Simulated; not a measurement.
# Cl: the cost of one run

Program: an electronic-structure code. Level of theory: reference: DFT r2SCAN, plane waves, PAW, scalar-relativistic, no spin polarisation. These are calculated values, not measurements.

### 1 The starting structure

Symmetry: P1, No. 1, triclinic system. Conventional cell: a = 4.426 Å, b = 6.494 Å, c = 8.271 Å, α = 87.14°, β = 88.53°, γ = 89.31°. Around Cl (site symmetry 1) lie 1 Cl at 1.93 Å. Cl (site symmetry 1) is surrounded by 1 Cl at 2.21 Å. Around Cl (site symmetry 1) lie 1 Cl at 2.01 Å. Cl (site symmetry 1) is surrounded by 1 Cl at 2.04 Å.

As a file:

```cif
data_structure
_symmetry_space_group_name_H-M 'P 1'
_symmetry_Int_Tables_number 1
_cell_length_a 6.4942
_cell_length_b 8.2707
_cell_length_c 4.4258
_cell_angle_alpha 88.526
_cell_angle_beta 89.306
_cell_angle_gamma 87.144
_cell_volume 237.33
loop_
_atom_site_label
_atom_site_type_symbol
_atom_site_fract_x
_atom_site_fract_y
_atom_site_fract_z
_atom_site_occupancy
Cl1 Cl 0.99535 0.89491 0.12700 1
Cl2 Cl 0.48153 0.89413 0.62643 1
Cl3 Cl 0.98626 0.60304 0.62595 1
Cl4 Cl 0.53505 0.59161 0.18553 1
Cl5 Cl 0.99869 0.08713 0.87264 1
Cl6 Cl 0.49955 0.12599 0.36948 1
Cl7 Cl 0.00319 0.40254 0.37736 1
Cl8 Cl 0.51056 0.41765 0.87170 1
```

### 2 The reference run

Input file input.yaml:

```yaml
crystal:
  lattice:
    - [-6.49217903, -0.15850959, 0.03729678]
    - [-0.20982181, -8.26738223, 0.10507808]
    - [-0.02677677, -0.05699142, 4.42532554]
  atoms:
    - { symbol: Cl, position: [0.995351, 0.894906, 0.126996] }
    - { symbol: Cl, position: [0.481533, 0.89413, 0.62643] }
    - { symbol: Cl, position: [0.986265, 0.60304, 0.625949] }
    - { symbol: Cl, position: [0.535049, 0.591609, 0.185532] }
    - { symbol: Cl, position: [0.998687, 0.087134, 0.872638] }
    - { symbol: Cl, position: [0.499548, 0.125991, 0.369482] }
    - { symbol: Cl, position: [0.003186, 0.402543, 0.377357] }
    - { symbol: Cl, position: [0.510556, 0.41765, 0.871704] }
kpoints:
  mp_grid: { grid: [3, 2, 4], shift: [0.5, 0.5, 0.5] }
magnetization:
  spin_polarized: false
scf:
  occupations: { method: methfessel_paxton, width: 0.0706 }
hamiltonian:
  pseudopotentials: { kind: paw }
  xc: r2scan
basis:
  ecutwfc: 500
output:
  forces: true
  stress: true
  eigenvalues: true
```

On the command line:

```
> dft run input.yaml --threads 1 --pin off --max-ram 2560MiB --backend cpu --events-out ev --progress --plain --runs-dir out
```

What time and memory should one allow on 1 thread of Intel Xeon 6975P-C (Granite Rapids), shared host?

About 15 s, with a peak of 0.88 GiB.
